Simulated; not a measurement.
# TiTe: what a guessed cell relaxes into, part 3 of 3

Where does this trial cell of TiTe go when cell and atoms are let free?

DFT PBE, scalar-relativistic, plane waves, PAW.

## (5) Spin check on a coarse mesh

input.yaml reads:

```yaml
crystal:
  lattice:
    - [3.4282981655, 0.0, 0.0]
    - [0.0, 3.4282981655, 0.0]
    - [0.0, 0.0, 3.4282981655]
  atoms:
    - { symbol: Ti, position: [0.0, 0.0, 0.0], spin: 1.0 }
    - { symbol: Te, position: [0.5, 0.5, 0.5] }
basis:
  ecutwfc: 420
kpoints:
  mp_grid: { grid: [6, 6, 6] }
hamiltonian:
  xc: pbe
scf:
  occupations: { method: gaussian, width: 0.1 }
  lower_state_search: "off"
output:
  forces: true
  stress: true
  eigenvalues: true
  populations: true
magnetization:
  spin_polarized: true
```

The run is started by

```sh
$ dft run input.yaml --threads 1 --pin off --max-ram 2560MiB --backend cpu --events-out ev --progress --plain --runs-dir out
```

What it wrote, cut to the lines that bear on the results:

```text
[...]
SCF converged after 18 iterations
Magnetization: -0.0000 μB (14.0000 up, 14.0000 down)
Absolute magnetization: 0.0000 μB (∫|ρ↑−ρ↓|, with the PAW one-centre terms)
Spin contamination: 0.0000 ħ² per cell (⟨S²⟩ above its minimum at these occupations)
Per-site moments (μB) at R_I (Å): [(-1.068683456841986e-6, 1.2247097375166176), (-1.61116153906419e-8, 1.2247097375166176)]
Free energy (F): -9480.481395 eV
[...]
--- Band table (eV; the first three rows and the last of 40) ---
  k-point 0 ↑: bands = ["-42.4977", "-22.6120", "-22.6120", "-22.5885", "-22.5885", "-22.5885", "-18.7415", "-18.7415", "-18.7415", "0.7744", "13.3364", "13.3364", "13.8027", "13.8027", "13.8027", "15.9205", "15.9205", "15.9205", "18.2119"]
[...]
--- Löwdin populations: 2 sites ---
  site symbol       q [e]    m [muB]
     0     Ti     11.7192    -0.0000
     1     Te     16.0802     0.0000
  spilling = 0.007165 (of n_electrons = 28.000000)
```

It took 5.6 s on 1 thread of Intel Xeon at 2.70GHz, shared host; peak memory 0.34 GiB.

Per atom:

```
atom  Löwdin electrons
 Ti1             11.72
 Te2             16.08
```

The Löwdin counts miss 0.20 of the 28 electrons, which the atomic orbitals do not span, so they are no charges.

The same cell is solved with trial moments on Ti. The largest site moment that stays is 0.00 μB and the cell's total 0.00 μB. The workflow keeps spin only above 0.25 μB on a site, so the next run goes without spin.

## (6) Final relaxation

The end of the coarse run is made exact in the group found at a tolerance of 0.06 Å and reduced to its primitive cell.

input.yaml reads:

```yaml
crystal:
  lattice:
    - [3.4282981655, 0.0, 0.0]
    - [0.0, 3.4282981655, 0.0]
    - [0.0, 0.0, 3.4282981655]
  atoms:
    - { symbol: Ti, position: [0.0, 0.0, 0.0] }
    - { symbol: Te, position: [0.5, 0.5, 0.5] }
basis:
  ecutwfc: 420
kpoints:
  mp_grid: { grid: [16, 16, 16] }
hamiltonian:
  xc: pbe
scf:
  occupations: { method: gaussian, width: 0.1 }
output:
  forces: true
  stress: true
  eigenvalues: true
  write_density: true
  write_potential: true
  elf: true
  volumetric_format: npy
relax:
  adjacent_minimum: "off"
  f_tol: 0.01
  max_steps: 80
  cell: { stress_tol: 0.05 }
```

The run is started by

```sh
$ dft run input.yaml --threads 1 --pin off --max-ram 2560MiB --backend cpu --events-out ev --progress --plain --runs-dir out
```

What it wrote:

```text
Warning: RAYON_NUM_THREADS=1 ignored (pool sized by the plan → 1); use --threads N
[... 9 set-up lines as earlier in the session ...]
Crystal: 2 atoms, lattice volume = 40.294 Å³
Basis set: ecut = 420 eV, 751 PW (Γ), exchange–correlation on 48×48×48 points (8 copies of the dense FFT grid, shifted against one another)
Bands: 18, of which v1, the nominal top of the filled ones, is band 14 counted from 1 (13 counted from 0)
Symmetry: 48 space group operations
Space group: Pm-3m (ITA 221), of the structure as read, at distance tolerance 3.4e-5 Å
k-points: 165 of 4096
[... 8 set-up lines as earlier in the session ...]
SCF iter   1: F=—  HF=-9480.489020 eV  |F-HF|=—  |Δ(HF+E_count)|=         —  Δρ=5.87e-3  dr2=1.58e-2  ethr=1.77e-3  ⟨swp⟩=5.0  Hψ=13343  notcnv=0
preconditioner: auto → none  [metal: Δε(μ)=0.041 eV  Ē_g=6.479 eV  σ=0.100 eV  W_gap=0.22  n_scr=6 (ndim 8)  ℏωp=18.5 eV  f_vac=0.000  D(μ)=0.79/eV (n_scr^D=6)  sad-step TF]
SCF iter   2: F=—  HF=-9480.487017 eV  |F-HF|=—  |Δ(HF+E_count)|=   2.00e-3  Δρ=3.66e-3  dr2=7.28e-3  ethr=5.64e-5  ⟨swp⟩=1.3  Hψ=4457  notcnv=0
SCF iter   3: F=—  HF=-9480.486033 eV  |F-HF|=—  |Δ(HF+E_count)|=   9.84e-4  Δρ=3.90e-4  dr2=6.03e-5  ethr=2.60e-5  ⟨swp⟩=2.0  Hψ=3237  notcnv=0
SCF iter   4: F=—  HF=-9480.485964 eV  |F-HF|=—  |Δ(HF+E_count)|=   6.94e-5  Δρ=1.17e-4  dr2=5.15e-6  ethr=2.15e-7  ⟨swp⟩=3.0  Hψ=5812  notcnv=0
SCF iter   5: F=—  HF=-9480.485964 eV  |F-HF|=—  |Δ(HF+E_count)|=   1.11e-7  Δρ=3.61e-5  dr2=4.16e-7  ethr=1.84e-8  ⟨swp⟩=2.4  Hψ=4318  notcnv=0
SCF iter   6: F=-9480.485964 eV  HF=-9480.485964 eV  |F-HF|=4.38e-10  |Δ(HF+E_count)|=   1.05e-8  Δρ=4.41e-6  dr2=3.91e-9  ethr=3.57e-10  ⟨swp⟩=9.8  Hψ=19552  notcnv=0
SCF 1 converged in 6 iterations: F = -9480.485964 eV  dr2 = 3.91e-9
relax step   1: F+E_penalty+E_count = -9480.48596392 eV  Δ(F+E_penalty+E_count) = +0.000e0 eV  max|allowed force component| = 1.318e-29 eV/Å  Δτ_max = 0.0000 Å  P = -0.101 GPa  Ω = 40.294 Å³  (6 SCF iters, dr2 threshold 1.00e-7 eV, accepted)
Crystal: 2 atoms, lattice volume = 40.205 Å³
[... 2 set-up lines as earlier in the session ...]
iter 1 solved again at ethr=1.49e-7 eV; its pass at ethr=3.10e-3 eV (dr2=4.17e-5 eV) is discarded
SCF iter   1: F=—  HF=-9480.486060 eV  |F-HF|=—  |Δ(HF+E_count)|=         —  Δρ=2.14e-4  dr2=4.13e-5  ethr=1.49e-7  ⟨swp⟩=2.0  Hψ=15767  notcnv=0
preconditioner: auto → none  [metal: Δε(μ)=0.023 eV  Ē_g=6.430 eV  σ=0.100 eV  W_gap=0.13  n_scr=6 (ndim 8)  ℏωp=18.5 eV  f_vac=0.000  D(μ)=0.82/eV (n_scr^D=6)]
SCF iter   2: F=—  HF=-9480.485982 eV  |F-HF|=—  |Δ(HF+E_count)|=   7.78e-5  Δρ=7.73e-5  dr2=5.11e-6  ethr=1.48e-7  ⟨swp⟩=1.6  Hψ=3120  notcnv=0
SCF iter   3: F=—  HF=-9480.485977 eV  |F-HF|=—  |Δ(HF+E_count)|=   4.39e-6  Δρ=7.11e-6  dr2=2.82e-8  ethr=1.83e-8  ⟨swp⟩=2.0  Hψ=3594  notcnv=0
iter 4 did not close the SCF: its close was put off for the readings that it lacked (scf_convergence_deferred on its scf_iter line)
SCF iter   4: F=-9480.485977 eV  HF=-9480.485977 eV  |F-HF|=1.19e-9  |Δ(HF+E_count)|=  5.15e-10  Δρ=2.21e-6  dr2=6.74e-10  ethr=1.01e-10  ⟨swp⟩=2.0  Hψ=3794  notcnv=0
iter 5 did not close the SCF: its close was put off for the readings that it lacked (scf_convergence_deferred on its scf_iter line)
SCF iter   5: F=-9480.485977 eV  HF=-9480.485977 eV  |F-HF|=0.00e0  |Δ(HF+E_count)|=   1.36e-9  Δρ=4.91e-7  dr2=4.88e-11  ethr=2.41e-12  ⟨swp⟩=2.1  Hψ=5155  notcnv=0
SCF iter   6: F=-9480.485977 eV  HF=-9480.485977 eV  |F-HF|=0.00e0  |Δ(HF+E_count)|=  3.09e-11  Δρ=3.06e-8  dr2=1.38e-13  ethr=1.00e-12  ⟨swp⟩=4.9  Hψ=12860  notcnv=0
SCF 2 converged in 6 iterations: F = -9480.485977 eV  dr2 = 1.38e-13
relax step   2: F+E_penalty+E_count = -9480.48597749 eV  Δ(F+E_penalty+E_count) = -1.357e-5 eV  max|allowed force component| = 2.136e-30 eV/Å  Δτ_max = 0.0000 Å  P = +0.108 GPa  Ω = 40.205 Å³  energy of the carried Pulay correction = +1.538e-5 eV  (6 SCF iters, rejected (line search))
Crystal: 2 atoms, lattice volume = 40.251 Å³
iter 1 solved again at ethr=3.96e-8 eV; its pass at ethr=3.10e-3 eV (dr2=1.11e-5 eV) is discarded
SCF iter   1: F=—  HF=-9480.486061 eV  |F-HF|=—  |Δ(HF+E_count)|=         —  Δρ=1.10e-4  dr2=1.09e-5  ethr=3.96e-8  ⟨swp⟩=2.1  Hψ=15767  notcnv=0
preconditioner: auto → none  [metal: Δε(μ)=0.037 eV  Ē_g=6.428 eV  σ=0.100 eV  W_gap=0.20  n_scr=6 (ndim 8)  ℏωp=18.5 eV  f_vac=0.000  D(μ)=0.82/eV (n_scr^D=6)]
SCF iter   2: F=—  HF=-9480.485990 eV  |F-HF|=—  |Δ(HF+E_count)|=   7.15e-5  Δρ=4.00e-5  dr2=1.38e-6  ethr=3.90e-8  ⟨swp⟩=1.6  Hψ=3119  notcnv=0
SCF iter   3: F=—  HF=-9480.485985 eV  |F-HF|=—  |Δ(HF+E_count)|=   4.64e-6  Δρ=3.72e-6  dr2=7.20e-9  ethr=4.92e-9  ⟨swp⟩=2.0  Hψ=3594  notcnv=0
SCF iter   4: F=—  HF=-9480.485985 eV  |F-HF|=—  |Δ(HF+E_count)|=  1.46e-11  Δρ=1.20e-6  dr2=1.88e-10  ethr=2.57e-11  ⟨swp⟩=2.1  Hψ=3867  notcnv=0
iter 5 did not close the SCF: its close was put off for the readings that it lacked (scf_convergence_deferred on its scf_iter line)
SCF iter   5: F=-9480.485985 eV  HF=-9480.485985 eV  |F-HF|=0.00e0  |Δ(HF+E_count)|=  4.15e-10  Δρ=2.55e-7  dr2=1.27e-11  ethr=1.00e-12  ⟨swp⟩=3.0  Hψ=5261  notcnv=0
SCF iter   6: F=-9480.485985 eV  HF=-9480.485985 eV  |F-HF|=0.00e0  |Δ(HF+E_count)|=  1.09e-11  Δρ=1.63e-8  dr2=4.23e-14  ethr=1.00e-12  ⟨swp⟩=4.2  Hψ=12068  notcnv=0
SCF 3 converged in 6 iterations: F = -9480.485985 eV  dr2 = 4.23e-14
relax step   3: F+E_penalty+E_count = -9480.48598494 eV  Δ(F+E_penalty+E_count) = -2.103e-5 eV  max|allowed force component| = 1.315e-30 eV/Å  Δτ_max = 0.0000 Å  P = -0.000 GPa  Ω = 40.251 Å³  energy of the carried Pulay correction = +7.436e-6 eV  (6 SCF iters, accepted)
[... 1 set-up line as earlier in the session ...]
iter 1 solved again at ethr=1.47e-8 eV; its pass at ethr=3.10e-3 eV (dr2=4.12e-6 eV) is discarded
SCF iter   1: F=—  HF=-9480.486054 eV  |F-HF|=—  |Δ(HF+E_count)|=         —  Δρ=1.02e-6  dr2=7.51e-11  ethr=1.47e-8  ⟨swp⟩=3.9  Hψ=22449  notcnv=0
eigensolver tolerance schedule: the retry pair's looser diagonalisation over-reported the residual by 54870.38 of it (diagonalisation noise at 0.35 of the residual, at the tolerance the schedule requests for it); recorded, not acted on — ethr = c·dr2/N_el stays at c = 1.0e-1
preconditioner: auto → none  [metal: Δε(μ)=0.037 eV  Ē_g=6.426 eV  σ=0.100 eV  W_gap=0.20  n_scr=6 (ndim 8)  ℏωp=18.5 eV  f_vac=0.000  D(μ)=0.82/eV (n_scr^D=6)]
SCF iter   2: F=—  HF=-9480.485980 eV  |F-HF|=—  |Δ(HF+E_count)|=   7.44e-5  Δρ=4.82e-7  dr2=2.54e-11  ethr=1.00e-12  ⟨swp⟩=3.0  Hψ=7048  notcnv=0
iter 3 did not close the SCF: its close was put off for the readings that it lacked (scf_convergence_deferred on its scf_iter line)
SCF iter   3: F=-9480.485980 eV  HF=-9480.485980 eV  |F-HF|=7.28e-12  |Δ(HF+E_count)|=  1.46e-11  Δρ=2.27e-7  dr2=4.11e-12  ethr=1.00e-12  ⟨swp⟩=1.0  Hψ=2970  notcnv=0
iter 4 did not close the SCF: its close was put off for the readings that it lacked (scf_convergence_deferred on its scf_iter line)
SCF iter   4: F=-9480.485980 eV  HF=-9480.485980 eV  |F-HF|=1.82e-12  |Δ(HF+E_count)|=  7.28e-12  Δρ=1.41e-8  dr2=2.57e-14  ethr=1.00e-12  ⟨swp⟩=1.0  Hψ=2970  notcnv=0
iter 5 did not close the SCF: its close was put off for the readings that it lacked (scf_convergence_deferred on its scf_iter line)
SCF iter   5: F=-9480.485980 eV  HF=-9480.485980 eV  |F-HF|=3.64e-12  |Δ(HF+E_count)|=    0.00e0  Δρ=4.59e-9  dr2=5.85e-15  ethr=1.00e-12  ⟨swp⟩=1.0  Hψ=2970  notcnv=0
iter 6 did not close the SCF: its close was put off for the readings that it lacked (scf_convergence_deferred on its scf_iter line)
SCF iter   6: F=-9480.485980 eV  HF=-9480.485980 eV  |F-HF|=3.64e-12  |Δ(HF+E_count)|=    0.00e0  Δρ=8.78e-10  dr2=1.01e-16  ethr=1.00e-12  ⟨swp⟩=1.0  Hψ=2970  notcnv=0
SCF iter   7: F=-9480.485980 eV  HF=-9480.485980 eV  |F-HF|=1.82e-12  |Δ(HF+E_count)|=  3.64e-12  Δρ=3.50e-10  dr2=1.20e-17  ethr=1.00e-12  ⟨swp⟩=2.0  Hψ=7145  notcnv=0
SCF 4 converged in 7 iterations: F = -9480.485980 eV  dr2 = 1.20e-17
relax step   4: F+E_penalty+E_count = -9480.48597957 eV  Δ(F+E_penalty+E_count) = +5.375e-6 eV  max|allowed force component| = 4.930e-30 eV/Å  Δτ_max = 0.0000 Å  P = -0.000 GPa  Ω = 40.251 Å³  stress off target by 2.17e-4 GPa  SCF on the basis re-selected at this cell (its energy is not comparable with the rows above)  (7 SCF iters)
basis re-selected at this cell: Δ(F+E_penalty+E_count) = +5.375e-6 eV, ΔP = +0.000 GPa vs the last step (what re-selecting the basis moved, of the pressure what is left beyond the Pulay correction that the steps carried, after the strain that the cell walked since its last selection, with what the two solves' SCF thresholds leave and, on support functions, any second-order correction that the steps lacked; it is no measure of the basis error at this ecutwfc). This SCF's stress stands 2.17e-4 GPa from its target on what of the cell is left free (relax.cell.stress_tol is 5.00e-2 GPa) and its largest allowed force component is 4.93e-30 eV/Å (relax.f_tol is 1.00e-2 eV/Å): within both
SCF converged after 7 iterations
Free energy (F): -9480.485980 eV
Harris-Foulkes:  -9480.485980 eV  (|F-HF|=1.82e-12)
Internal energy: -9480.481888 eV  (E = F + TS)
E sigma→0 (E₀):  -9480.483934 eV
Entropy (-TS):   -0.004091 eV (-2.046 meV/atom)
Fermi energy:    14.871875 eV
--- Per-component energies (eV) ---
  E_band       = -323.618370
  E_kinetic    = 455.130116
  E_local      = -1641.823657  (includes V_loc(G=0)·N_el)
  E_nonlocal   = -300.282278
  E_hartree    = 971.966373
  E_xc         = -223.049936
  E_vxc        = -227.969884  (∫ρ·V_xc dr)
  E_paw        = -5711.166963  (= ΣΔE_a)
  E_vpaw       = -552.605354  (= ΣTr[D̂ρ^β])
  E_aug_tail   = -0.000059  (compensation charges beyond the density's cutoff)
  E_ewald      = -3031.255484
  E_smearing   = -0.004091  (= −TS)
  E_closure    = 0.000000  (closes the sum)
  Σ components = -9480.485980   (vs F -9480.485980, Δ=0.00e0)
--- Forces (eV/Å), atoms counted from 1 ---
  atom   1  Ti    -0.00000000     0.00000000     0.00000000
  atom   2  Te     0.00000000     0.00000000    -0.00000000
  max |Σ_I F_I| component: 6.97e-30 eV/Å
--- Stress (GPa, compression-positive) ---
       -0.000217      -0.000000       0.000000
       -0.000000      -0.000217       0.000000
        0.000000       0.000000      -0.000217
  P = ⅓ Tr σ = -0.0002 GPa (-0.002 kbar)
--- Band table (eV; the first three rows and the last of 165) ---
  k-point 0: bands = ["-42.4793", "-22.5942", "-22.5942", "-22.5705", "-22.5705", "-22.5705", "-18.7230", "-18.7230", "-18.7230", "0.7867", "13.3514", "13.3514", "13.8227", "13.8227", "13.8227", "15.9394", "15.9394", "15.9394"]
  k-point 1: bands = ["-42.4791", "-22.5942", "-22.5931", "-22.5709", "-22.5709", "-22.5705", "-18.7261", "-18.7226", "-18.7226", "0.8290", "12.7802", "13.3724", "13.7729", "13.7729", "14.1448", "15.9425", "16.0273", "16.0273"]
  k-point 2: bands = ["-42.4785", "-22.5941", "-22.5901", "-22.5720", "-22.5720", "-22.5705", "-18.7349", "-18.7213", "-18.7213", "0.9538", "11.8352", "13.4333", "13.6451", "13.6451", "14.5056", "15.9512", "16.2700", "16.2700"]
  k-point 164: bands = ["-42.4633", "-22.5907", "-22.5907", "-22.5907", "-22.5501", "-22.5501", "-18.7727", "-18.7727", "-18.7727", "4.9017", "9.3704", "9.3704", "9.3704", "16.3930", "16.3930", "16.3930", "16.7290", "16.7290"]
--- Relaxed structure (3 steps of the walk, 2 accepted, 1 SCFs on fresh bases) ---
  F+E_penalty+E_count = -9480.48597957 eV   max|allowed force component| = 4.930e-30 eV/Å   (the final SCF, on the basis selected at the relaxed cell)
  cell:  # Å, volume = 40.2506 Å³
    - [3.427079506637743, 0.0, -1.6049416203226965e-35]
    - [0.0, 3.427079506637743, 0.0]
    - [0.0, 0.0, 3.427079506637743]
  atoms:
    - { symbol: Ti, position: [-1.2773269679641151e-47, 3.193317419910288e-48, 3.193317419910288e-48] }
    - { symbol: Te, position: [0.5, 0.5, 0.5] }
```

Run time: 32 s. Hardware: 1 thread of Intel Xeon at 2.70GHz, shared host; peak memory 0.44 GiB.

Relaxation path:

| step | E - E(step 1) (eV/cell) | largest force component (eV/Å) | pressure (GPa) | volume (Å³) |
| --- | --- | --- | --- | --- |
| 1 | 0.0000 | 0.0000 | -0.10 | 40.29 |
| 2 | 0.0000 | 0.0000 | 0.11 | 40.20 |
| 3 | 0.0000 | 0.0000 | 0.00 | 40.25 |
| 4 | 0.0000 | 0.0000 | 0.00 | 40.25 |

Step 1 is the start. Step 4 repeats the geometry before it on a plane-wave basis chosen anew for that cell, so its energy need not be comparable with the rows above. Step 2 was tried and not accepted.

|  | before | after | change |
| --- | --- | --- | --- |
| a (Å) | 3.428 | 3.427 | 0.0 % |
| b (Å) | 3.428 | 3.427 | 0.0 % |
| c (Å) | 3.428 | 3.427 | 0.0 % |
| volume (Å³/atom) | 20.15 | 20.13 | -0.1 % |
| shortest distance (Å) | 2.969 | 2.968 | 0.0 % |
| space group (0.01 Å) | Pm-3m | Pm-3m | same |

The run keeps the 48 symmetry operations of the start, so it could not have lowered the symmetry.

Density in a lattice plane of the grid's cell (edges 3.43 and 3.43 Å, at 0.000 of the third edge), which holds Ti.

Values in e/Å³, 12 rows by 12 columns:
```
 8.73  6.86  2.90  0.70  0.21  0.15  0.14  0.15  0.21  0.70  2.90  6.86
 4.23  2.90  0.98  0.32  0.16  0.14  0.14  0.14  0.16  0.32  0.98  2.90
 1.00  0.70  0.32  0.18  0.15  0.14  0.14  0.14  0.15  0.18  0.32  0.70
 0.24  0.21  0.16  0.15  0.14  0.15  0.15  0.15  0.14  0.15  0.16  0.21
 0.15  0.15  0.14  0.14  0.15  0.15  0.16  0.15  0.15  0.14  0.14  0.15
 0.14  0.14  0.14  0.14  0.15  0.16  0.16  0.16  0.15  0.14  0.14  0.14
 0.15  0.15  0.14  0.14  0.15  0.15  0.16  0.15  0.15  0.14  0.14  0.15
 0.24  0.21  0.16  0.15  0.14  0.15  0.15  0.15  0.14  0.15  0.16  0.21
 1.00  0.70  0.32  0.18  0.15  0.14  0.14  0.14  0.15  0.18  0.32  0.70
 4.23  2.90  0.98  0.32  0.16  0.14  0.14  0.14  0.16  0.32  0.98  2.90
 8.73  6.86  2.90  0.70  0.21  0.15  0.14  0.15  0.21  0.70  2.90  6.86
10.21  8.73  4.23  1.00  0.24  0.15  0.14  0.15  0.24  1.00  4.23  8.73
```
Columns run along the first of these edges and rows up along the second, over one cell in 12 and 12 even steps from the bottom left corner. Atoms in the plane (fractional): Ti at (1.00, 0.00).

ELF in the same plane.

Ten even steps from ' ' (0.00) to '@' (0.72):
```
  ::++%%@@%%++--::--==++++++==--::--++%%@@%%++::
++**##%%%%**==::::::--==++==--::::::==**%%%%##**
@@%%%%##**==::....::--======--::....::==**##%%%%
@@%%##++--::......::----------::......::--++##%%
****==--........::::----------::::........--==**
----::::........::::::::::::::::::........::::--
::::::::::::::::::::::::::::::::::::::::::::::::
------------::::::::::::::::::::::::::----------
++======------::::::::::::::::::::::------======
++++++====------::::::::::::::::::------====++++
++======------::::::::::::::::::::::------======
------------::::::::::::::::::::::::::----------
::::::::::::::::::::::::::::::::::::::::::::::::
----::::........::::::::::::::::::........::::--
****==--........::::----------::::........--==**
@@%%##++--::......::----------::......::--++##%%
@@%%%%##**==::....::--======--::....::==**##%%%%
++**##%%%%**==::::::--==++==--::::::==**%%%%##**
  ::++%%@@%%++--::--==++++++==--::--++%%@@%%++::
    --##@@%%**==::--==++++++==--::==**%%@@##--  
```
Columns run along the first of these edges and rows up along the second, over one cell in 24 and 20 even steps from the bottom left corner. Atoms in the plane (fractional): Ti at (1.00, 0.00).

Both are smooth fields of the valence electrons: close to the nuclei they are not physical.

Maxima of ELF outside the ion cores: 0.64 on the Te–Ti line, 1.3 Å from Te.

## (7) Results

What follows sums up all 3 parts. Changes of volume or cell count from the first structure of part 1.

| quantity | value |
| --- | --- |
| symmetry at the end (tolerance 0.05 Å) | space group Pm-3m (No. 221) |
| conventional cell | a = 3.427 Å, b = 3.427 Å, c = 3.427 Å, α = 90.00°, β = 90.00°, γ = 90.00° |
| volume | 20.13 Å³/atom |
| energy over the elements | -0.43 eV/atom |
| gap on the mesh | none (metal) |

The symmetry goes from space group P4/mmm (No. 123) to space group Pm-3m (No. 221), and the volume per atom shrinks by 31.5 % from the first guess. It lies below the elements, which doesn't yet make it stable: competing phases were not computed in this session. No finished test with a distortion of lower symmetry is shown, so the end may be a saddle point. The runs treat Te without spin-orbit coupling. Other magnetic orders were not searched.
